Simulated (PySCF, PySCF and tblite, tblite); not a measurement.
# C₆H₄BClF₂: a path driven as rotation about a bond, and NMR exchange

Aim: the barrier and rate of rotation about a bond in C₆H₄BClF₂ (`C=C1C(=C)C(B(F)F)=C1Cl`), and what it does to NMR lines.

Programs: PySCF 2.14.0 with density-fitted response routines of our own, and tblite 0.8.0. All values are computed, except where a source is named. Atoms count from 0 throughout.

## Step 1: The starting structure

14 atoms, charge 0, multiplicity 1; geometry from: force field or distance geometry start.

Bonds of the start (Å): B5–F6 1.44, B5–F7 1.45, C0–C1 1.31, C0–H10 1.09, C0–H11 1.09, C1–C2 1.44, C1–C8 1.47, C2–C3 1.34, C2–C4 1.45, C3–H12 1.08, C3–H13 1.08, C4–B5 1.56, C4–C8 1.34, C8–Cl9 1.75.

## Step 2: GFN2-xTB relaxation, start minimum

Job settings and geometry (Å):

```
{"job": {"xc": "GFN2-xTB", "basis": "xTB", "kind": "relax"}, "charge": 0, "multiplicity": 1}
C     -2.431900    -0.095500     0.269800
C     -1.131700    -0.219300     0.129400
C     -0.005500     0.658300    -0.052100
C      0.146700     1.980800    -0.191000
C      0.859800    -0.511300    -0.045300
B      2.396400    -0.716900    -0.205300
F      2.962600    -2.043500    -0.156300
F      3.275300     0.427600    -0.387600
C     -0.178000    -1.342400     0.130900
Cl    -0.357000    -3.076700     0.297400
H     -2.898300     0.886600     0.236600
H     -3.065800    -0.970000     0.412800
H     -0.713900     2.634700    -0.134500
H      1.140600     2.387100    -0.327000
```

Run with:

```bash
$ OMP_NUM_THREADS=1 python ens_run.py task.json out
```

This one command runs the whole study; its stages follow in the order run.

Output:

```text
step      E/eV     max force
  0    -819.37142    3.597
  1    -819.82347    2.811
  2    -820.00864    1.503
  3    -820.08041    0.967
  4    -820.10813    0.367
  5    -820.11889    0.308
  6    -820.12283    0.247
  7    -820.12618    0.162
  8    -820.12842    0.127
  9    -820.12992    0.105
 10    -820.13085    0.080
 11    -820.13126    0.059
 12    -820.13147    0.054
 13    -820.13163    0.048
 14    -820.13179    0.034
 15    -820.13190    0.033
 16    -820.13199    0.040
 17    -820.13211    0.052
 18    -820.13231    0.063
 19    -820.13262    0.063
 20    -820.13292    0.048
 21    -820.13311    0.041
 22    -820.13322    0.025
 23    -820.13329    0.022
 24    -820.13335    0.020
 25    -820.13338    0.013
 26    -820.13340    0.011
 27    -820.13342    0.010
 28    -820.13343    0.008
 29    -820.13343    0.006
 30    -820.13344    0.006
 31    -820.13344    0.006
 32    -820.13345    0.007
 33    -820.13345    0.008
 34    -820.13346    0.005
 35    -820.13346    0.003
```

Gain 0.762 eV; displacement 0.07 Å root mean square.

## Step 3: Relaxed scan, rotation

Job settings and geometry (Å):

```
{"job": {"xc": "GFN2-xTB", "basis": "xTB", "coordinate": [["t", [6, 5, 4, 2], 0.25], ["t", [6, 5, 4, 8], 0.25], ["t", [7, 5, 4, 2], 0.25], ["t", [7, 5, 4, 8], 0.25]], "kind": "drive"}, "charge": 0, "multiplicity": 1}
C     -2.468416    -0.127613     0.276173
C     -1.156506    -0.234991     0.143552
C      0.005858     0.679318    -0.058837
C      0.175610     1.982137    -0.185855
C      0.899914    -0.512491    -0.055878
B      2.410780    -0.720250    -0.202733
F      2.981308    -1.912020    -0.167698
F      3.257027     0.279989    -0.376696
C     -0.184632    -1.335842     0.130582
Cl    -0.373302    -2.998261     0.290307
H     -2.957702     0.830424     0.248809
H     -3.088884    -0.996713     0.415922
H     -0.657386     2.662659    -0.152774
H      1.155652     2.403181    -0.327040
```

Output:

```text
point  coordinate     E/eV
  0    -75.100     -820.11988
  1    -60.300     -820.08518
  2    -45.400     -820.03573
  3    -30.300     -819.98416
  4    -15.100     -819.94502
  5      0.100     -819.93056
  6     15.300     -819.94352
  7     30.500     -819.98389
  8     45.500     -820.03331
  9     60.500     -820.08373
 10     75.300     -820.11874
 11     90.100     -820.13128
```

The highest point is number 5, 4.4 kcal/mol above the first.

## Step 4: Nudged elastic band, leg 1

The job, as its differences from that of step 3:

```diff
@@ -1,2 +1,2 @@
-{"job": {"xc": "GFN2-xTB", "basis": "xTB", "coordinate": [["t", [6, 5, 4, 2], 0.25], ["t", [6, 5, 4, 8], 0.25], ["t", [7, 5, 4, 2], 0.25], ["t", [7, 5, 4, 8], 0.25]], "kind": "drive"}, "charge": 0, "multiplicity": 1}
+{"job": {"xc": "GFN2-xTB", "basis": "xTB", "kind": "neb"}, "charge": 0, "multiplicity": 1}
 C     -2.468416    -0.127613     0.276173
```

Output:

```text
image   E - E0 / eV
  0       0.0000
  1       0.0565
  2       0.1595
  3       0.2018
  4       0.1330
  5       0.0345
  6       0.0000
```

The highest point is number 3, 4.7 kcal/mol above the first.

## Step 5: Saddle search, leg 1

Job settings and geometry (Å):

```
{"job": {"xc": "GFN2-xTB", "basis": "xTB", "kind": "saddle"}, "charge": 0, "multiplicity": 1}
C     -2.475519    -0.121318     0.300589
C     -1.163101    -0.231855     0.199026
C     -0.008689     0.658561    -0.123646
C      0.159866     1.941428    -0.385238
C      0.894404    -0.521461     0.005640
B      2.425542    -0.713057    -0.179073
F      2.983083    -0.933600    -1.351593
F      3.284993    -0.639416     0.815431
C     -0.172381    -1.312425     0.316060
Cl    -0.329465    -2.950345     0.698482
H     -2.969926     0.820590     0.141261
H     -3.092284    -0.970423     0.541363
H     -0.672944     2.622468    -0.401263
H      1.136420     2.350856    -0.577040
```

Output:

```text
step      E/eV     max force
  0    -819.93167   0.0362
  1    -819.93174   0.0831
  2    -819.93171   0.0166
  3    -819.93190   0.0224
  4    -819.93192   0.0095
  5    -819.93192   0.0022
lowest wavenumbers (cm-1): -55.5 62.6 80.2 114.9 172.9 223.7
```

Point group Cs; 1 imaginary mode, 56i cm⁻¹, carried by F6, F7. Steps downhill from it reached both ends.

## Step 6: Shieldings, start: PBE0/pcSseg-1

Job settings and geometry (Å):

```
{"job": {"kind": "nmr", "xc": "PBE0", "basis": "pcSseg-1", "pop": false}, "charge": 0, "multiplicity": 1}
C     -2.468416    -0.127613     0.276173
C     -1.156506    -0.234991     0.143552
C      0.005858     0.679318    -0.058837
C      0.175610     1.982137    -0.185855
C      0.899914    -0.512491    -0.055878
B      2.410780    -0.720250    -0.202733
F      2.981308    -1.912020    -0.167698
F      3.257027     0.279989    -0.376696
C     -0.184632    -1.335842     0.130582
Cl    -0.373302    -2.998261     0.290307
H     -2.957702     0.830424     0.248809
H     -3.088884    -0.996713     0.415922
H     -0.657386     2.662659    -0.152774
H      1.155652     2.403181    -0.327040
```

Output:

```text
coarse grid: 13880 points
cycle   1  E = -914.9432420380  dE =  1.721e+00  |g| = 7.114e-01  |ddm| = 4.178e+00
cycle   2  E = -914.8090110730  dE =  1.342e-01  |g| = 1.104e+00  |ddm| = 1.330e+00
cycle   3  E = -915.0324161851  dE = -2.234e-01  |g| = 1.727e-01  |ddm| = 9.481e-01
cycle   4  E = -915.0395447855  dE = -7.129e-03  |g| = 6.727e-02  |ddm| = 2.416e-01
cycle   5  E = -915.0405472718  dE = -1.002e-03  |g| = 1.839e-02  |ddm| = 6.594e-02
cycle   6  E = -915.0406173790  dE = -7.011e-05  |g| = 5.182e-03  |ddm| = 1.883e-02
cycle   7  E = -915.0406236312  dE = -6.252e-06  |g| = 2.005e-03  |ddm| = 6.480e-03
final grid: 134904 points
cycle   8  E = -915.1089788110  dE = -6.563e-05  |g| = 7.369e-03  |ddm| = 6.342e-02
cycle   9  E = -915.1089654341  dE =  1.338e-05  |g| = 1.007e-02  |ddm| = 1.679e-02
cycle  10  E = -915.1089902598  dE = -2.483e-05  |g| = 2.419e-03  |ddm| = 1.170e-02
cycle  11  E = -915.1089917403  dE = -1.481e-06  |g| = 4.004e-04  |ddm| = 2.545e-03
cycle  12  E = -915.1089917795  dE = -3.915e-08  |g| = 1.002e-04  |ddm| = 6.022e-04
cycle  13  E = -915.1089917817  dE = -2.241e-09  |g| = 3.234e-05  |ddm| = 1.507e-04
cycle  14  E = -915.1089917819  dE = -1.889e-10  |g| = 1.053e-05  |ddm| = 3.919e-05
converged SCF energy = -915.1089917819

GIAO shielding tensors (ppm)
atom      isotropic    diamagn.    paramagn.     s11        s22        s33       span
  0 C       77.850     255.182    -177.332    -11.767     65.404    179.913    191.679
  1 C       29.272     255.021    -225.749    -70.688     40.434    118.072    188.760
  2 C       37.221     257.721    -220.500    -69.882     40.745    140.800    210.682
  3 C       84.551     255.902    -171.352     -3.688     81.544    175.795    179.483
  4 C       35.543     248.485    -212.942    -54.736     27.682    133.684    188.420
  5 B       80.032     195.962    -115.930     73.759     82.390     83.948     10.189
  6 F      250.777     466.313    -215.536     95.794    288.291    368.247    272.454
  7 F      253.984     468.182    -214.198     97.602    297.955    366.395    268.792
  8 C       10.197     252.777    -242.580   -100.803     15.567    115.826    216.630
  9 Cl     688.873    1147.826    -458.953    423.898    810.754    831.967    408.069
 10 H       26.200      30.547      -4.347     24.597     24.818     29.184      4.587
 11 H       26.161      29.141      -2.980     24.322     24.329     29.831      5.508
 12 H       26.444      30.605      -4.160     24.688     24.974     29.671      4.982
 13 H       26.328      30.553      -4.226     23.833     25.369     29.781      5.947
```

Run time: 28 s. Hardware: 1 thread of Arm Neoverse V1, shared host; peak memory 0.87 GiB.

Key values: HOMO -7.16 eV, LUMO -2.46 eV; dipole 2.63 D.

## Step 7: Shieldings, saddle of leg 1: PBE0/pcSseg-1

Job settings and geometry (Å):

```
{"job": {"kind": "nmr", "xc": "PBE0", "basis": "pcSseg-1", "pop": false}, "charge": 0, "multiplicity": 1}
C     -2.470919    -0.112998     0.326304
C     -1.163245    -0.233824     0.188268
C     -0.006815     0.656832    -0.126638
C      0.157018     1.938720    -0.396040
C      0.893868    -0.526151    -0.007828
B      2.429374    -0.711018    -0.160144
F      3.008113    -0.989894    -1.309429
F      3.271897    -0.571549     0.841947
C     -0.176724    -1.321532     0.277516
Cl    -0.340185    -2.968776     0.616184
H     -2.961900     0.836378     0.203085
H     -3.088689    -0.961372     0.566937
H     -0.681683     2.612223    -0.423961
H      1.129890     2.352962    -0.596201
```

Output:

```text
coarse grid: 13880 points
cycle   1  E = -914.9349932405  dE =  1.722e+00  |g| = 7.123e-01  |ddm| = 4.193e+00
cycle   2  E = -914.8114478755  dE =  1.235e-01  |g| = 1.089e+00  |ddm| = 1.213e+00
cycle   3  E = -915.0252819593  dE = -2.138e-01  |g| = 1.616e-01  |ddm| = 8.507e-01
cycle   4  E = -915.0314114354  dE = -6.129e-03  |g| = 6.821e-02  |ddm| = 2.315e-01
cycle   5  E = -915.0324709748  dE = -1.060e-03  |g| = 1.813e-02  |ddm| = 6.654e-02
cycle   6  E = -915.0325386476  dE = -6.767e-05  |g| = 4.740e-03  |ddm| = 1.788e-02
cycle   7  E = -915.0325437206  dE = -5.073e-06  |g| = 1.834e-03  |ddm| = 6.027e-03
final grid: 134904 points
cycle   8  E = -915.1002038710  dE = -6.682e-05  |g| = 7.355e-03  |ddm| = 6.393e-02
cycle   9  E = -915.1001925593  dE =  1.131e-05  |g| = 9.789e-03  |ddm| = 1.710e-02
cycle  10  E = -915.1002150234  dE = -2.246e-05  |g| = 2.410e-03  |ddm| = 1.156e-02
cycle  11  E = -915.1002164145  dE = -1.391e-06  |g| = 4.073e-04  |ddm| = 2.337e-03
cycle  12  E = -915.1002164522  dE = -3.769e-08  |g| = 1.308e-04  |ddm| = 5.446e-04
cycle  13  E = -915.1002164552  dE = -3.040e-09  |g| = 7.075e-05  |ddm| = 1.854e-04
cycle  14  E = -915.1002164565  dE = -1.222e-09  |g| = 1.582e-05  |ddm| = 8.748e-05
cycle  15  E = -915.1002164565  dE = -5.798e-11  |g| = 4.364e-06  |ddm| = 1.649e-05
converged SCF energy = -915.1002164565

GIAO shielding tensors (ppm)
atom      isotropic    diamagn.    paramagn.     s11        s22        s33       span
  0 C       83.493     255.508    -172.016     -5.207     76.031    179.653    184.859
  1 C       30.813     254.519    -223.706    -68.569     44.065    116.943    185.511
  2 C       35.380     257.710    -222.330    -70.090     38.182    138.049    208.138
  3 C       86.319     255.570    -169.252      0.019     85.457    173.480    173.461
  4 C       31.906     253.748    -221.843    -59.984     25.047    130.654    190.638
  5 B       76.574     194.676    -118.102     61.192     79.316     89.214     28.022
  6 F      228.252     466.689    -238.437     47.605    268.662    368.488    320.883
  7 F      228.265     466.691    -238.426     47.628    268.669    368.499    320.872
  8 C       24.596     252.453    -227.857    -77.791     34.913    116.666    194.457
  9 Cl     715.095    1147.673    -432.578    474.077    772.821    898.387    424.310
 10 H       26.444      30.732      -4.289     24.797     24.989     29.545      4.748
 11 H       26.432      29.249      -2.817     24.503     24.669     30.124      5.620
 12 H       26.542      30.565      -4.022     24.714     25.080     29.833      5.119
 13 H       26.783      30.564      -3.781     24.720     25.211     30.419      5.699
```

It took 37 s on 1 thread of Arm Neoverse V1, shared host; peak memory 0.93 GiB.

Key values: HOMO -7.09 eV, LUMO -1.68 eV; dipole 1.95 D.

Orbitals, density, ELF and potential are computed afterwards from the orbital file.

Frontier orbitals at PBE0/pcSseg-1, with the share of their density that lies nearest to each atom:

| orbital | energy (eV) | lies on |
| --- | --- | --- |
| HOMO | -7.09 | C3, C4, C8 about 20 % each; Cl9 13 %; C2 10 % |
| LUMO | -1.68 | C4, C8 about 27 % each; C0 13 %; C1 7 % |

ELF in a plane through or near 12 of the atoms.

Values, 10 rows by 14 columns:
```
0.00 0.00 0.00 0.00 0.00 0.00 0.00 0.00 0.00 0.00 0.00 0.00 0.00 0.00
0.00 0.00 0.00 0.00 0.00 0.10 0.28 0.29 0.23 0.02 0.00 0.00 0.00 0.00
0.00 0.00 0.00 0.00 0.02 0.71 0.76 0.59 0.90 0.32 0.00 0.00 0.00 0.00
0.00 0.00 0.00 0.01 0.02 0.02 0.52 0.86 0.17 0.01 0.98 0.97 0.01 0.00
0.00 0.00 0.02 0.22 0.12 0.79 0.85 0.43 0.60 0.71 0.81 0.73 0.02 0.00
0.00 0.00 0.02 0.19 0.18 0.69 0.94 0.32 0.85 0.47 0.99 0.97 0.08 0.00
0.00 0.00 0.00 0.00 0.00 0.03 0.53 0.85 0.22 0.00 0.63 0.79 0.00 0.00
0.00 0.00 0.00 0.00 0.10 0.99 0.99 0.65 1.00 0.93 0.00 0.00 0.00 0.00
0.00 0.00 0.00 0.00 0.00 0.07 0.09 0.02 0.25 0.01 0.00 0.00 0.00 0.00
0.00 0.00 0.00 0.00 0.00 0.00 0.00 0.00 0.00 0.00 0.00 0.00 0.00 0.00
```
The map spans 11.6 Å across and 11.3 Å up, centred on the molecule. Atoms in the plane (x, y in Å): C0 (2.5, 0.4), C1 (1.1, 0.4), C2 (0.1, -0.7), C3 (0.0, -2.0), C4 (-0.9, 0.4), B5 (-2.5, 0.4), C8 (0.0, 1.4), Cl9 (0.0, 3.1), H10 (3.0, -0.5), H11 (3.0, 1.4), H12 (1.0, -2.6), H13 (-0.9, -2.5).

On the surface of density 0.002 e/bohr³ the electrostatic potential runs from -0.63 V near F7 to 1.94 V near B5.

## Step 8: The path in numbers

Job settings and geometry (Å):

```
{"job": {"smiles": "C=C1C(=C)C(B(F)F)=C1Cl", "charge": 0, "mult": 1, "motion": "rotation", "what": "aryl or vinyl borane", "atoms": [5, 4], "drives": [{"terms": [["t", [6, 5, 4, 2], 0.25], ["t", [6, 5, 4, 8], 0.25], ["t", [7, 5, 4, 2], 0.25], ["t", [7, 5, 4, 8], 0.25]], "by": 180, "n": 12}], "study": "path", "level": {"kind": "nmr", "xc": "PBE0", "basis": "pcSseg-1"}, "fields": [600, 700, 900], "first": 0, "seed": 421, "kind": "path"}, "charge": 0, "multiplicity": 1}
C     -2.468416    -0.127613     0.276173
C     -1.156506    -0.234991     0.143552
C      0.005858     0.679318    -0.058837
C      0.175610     1.982137    -0.185855
C      0.899914    -0.512491    -0.055878
B      2.410780    -0.720250    -0.202733
F      2.981308    -1.912020    -0.167698
F      3.257027     0.279989    -0.376696
C     -0.184632    -1.335842     0.130582
Cl    -0.373302    -2.998261     0.290307
H     -2.957702     0.830424     0.248809
H     -3.088884    -0.996713     0.415922
H     -0.657386     2.662659    -0.152774
H      1.155652     2.403181    -0.327040
```

Output:

```text
stationary points (kcal/mol above the start)
  n  kind          group   xTB      DFT    lowest mode
  0  minimum      Cs       0.00     0.00      48.3
  1  saddle       Cs       4.65     5.61     -55.5
  2  minimum      Cs       0.00     0.00      48.2

GFN2-xTB energies: T/K, barrier G, reaction G (kcal/mol), k forward, k back (1/s)
 150.00     4.69    -0.00   9.29e+05   9.29e+05
 200.00     4.78    -0.00   4.94e+07   4.94e+07
 250.00     4.90    -0.00   5.48e+08   5.47e+08
 298.15     5.01    -0.00   2.62e+09   2.62e+09
 350.00     5.15    -0.00   8.84e+09   8.82e+09
 400.00     5.29    -0.00   2.13e+10   2.13e+10
 500.00     5.60    -0.00   7.44e+10   7.43e+10

PBE0/pcSseg-1 + D3(BJ) energies: T/K, barrier G, reaction G (kcal/mol), k forward, k back (1/s)
 150.00     5.64    -0.00   3.74e+04   3.73e+04
 200.00     5.74    -0.00   4.44e+06   4.43e+06
 250.00     5.85    -0.00   7.96e+07   7.95e+07
 298.15     5.97    -0.00   5.21e+08    5.2e+08
 350.00     6.11    -0.00   2.23e+09   2.23e+09
 400.00     6.25    -0.00   6.39e+09   6.38e+09
 500.00     6.56    -0.00   2.84e+10   2.83e+10
```

Barriers by level (kcal/mol; entropies in cal/(mol K)). Zero-point and thermal terms come from xTB in every row. ΔG‡ leaves symmetry out; the rate counts equivalent paths (a factor of 2); effective ΔG‡, where given, is the barrier that would give that rate by Eyring's equation alone:

| level | ΔE‡ | with zero-point | ΔH‡ | ΔS‡ | ΔG‡ (298 K) | ΔE of reaction | k at 298 K (1/s) | effective ΔG‡ |
| --- | --- | --- | --- | --- | --- | --- | --- | --- |
| GFN2-xTB | 4.65 | 4.52 | 4.02 | -3.3 | 5.01 | 0.00 | 2.6e+09 | 4.60 |
| PBE0/pcSseg-1 + D3(BJ) | 5.61 | 5.48 | 4.98 | -3.3 | 5.97 | 0.00 | 5.2e+08 | 5.56 |

Sites that the driver pairs across this motion, and where their lines would merge (no couplings; faster rotations or exchange between molecules can average them sooner):

| nucleus | sites: shielding (ppm) | proton frequency (MHz) | spread (Hz) | coalescence (K) | lines at 298 K |
| --- | --- | --- | --- | --- | --- |
| ¹⁹F | F6: 250.8; F7: 254.0 | 600 | 1811 | 134 | 1 |
| ¹⁹F | F6: 250.8; F7: 254.0 | 700 | 2113 | 135 | 1 |
| ¹⁹F | F6: 250.8; F7: 254.0 | 900 | 2717 | 137 | 1 |

## Step 9: What came out

| quantity | value |
| --- | --- |
| barrier (PBE0/pcSseg-1 + D3(BJ)) | ΔE‡ 5.6, ΔG‡(298 K) 6.0 kcal/mol |
| barrier (GFN2-xTB) | ΔE‡ 4.7 kcal/mol |
| rate at 298 K | 5.2e+08 s⁻¹ |
| end of the path | the start, renumbered or mirrored |
| coalescence of ¹⁹F F6 | 137 K at 900 MHz |

What this shows: The barrier is 5.6 kcal/mol at the DFT level (xTB: 4.7); with thermal terms and the count of paths the DFT value gives a rate of 5.2e+08 s⁻¹ at 298 K. An error of 1.4 kcal/mol changes that rate tenfold. The ¹⁹F lines of F6 and its partners, 2717 Hz apart at 900 MHz, merge at 137 K, so by this path alone the exchange at 298 K is fast for them; other paths were not followed.
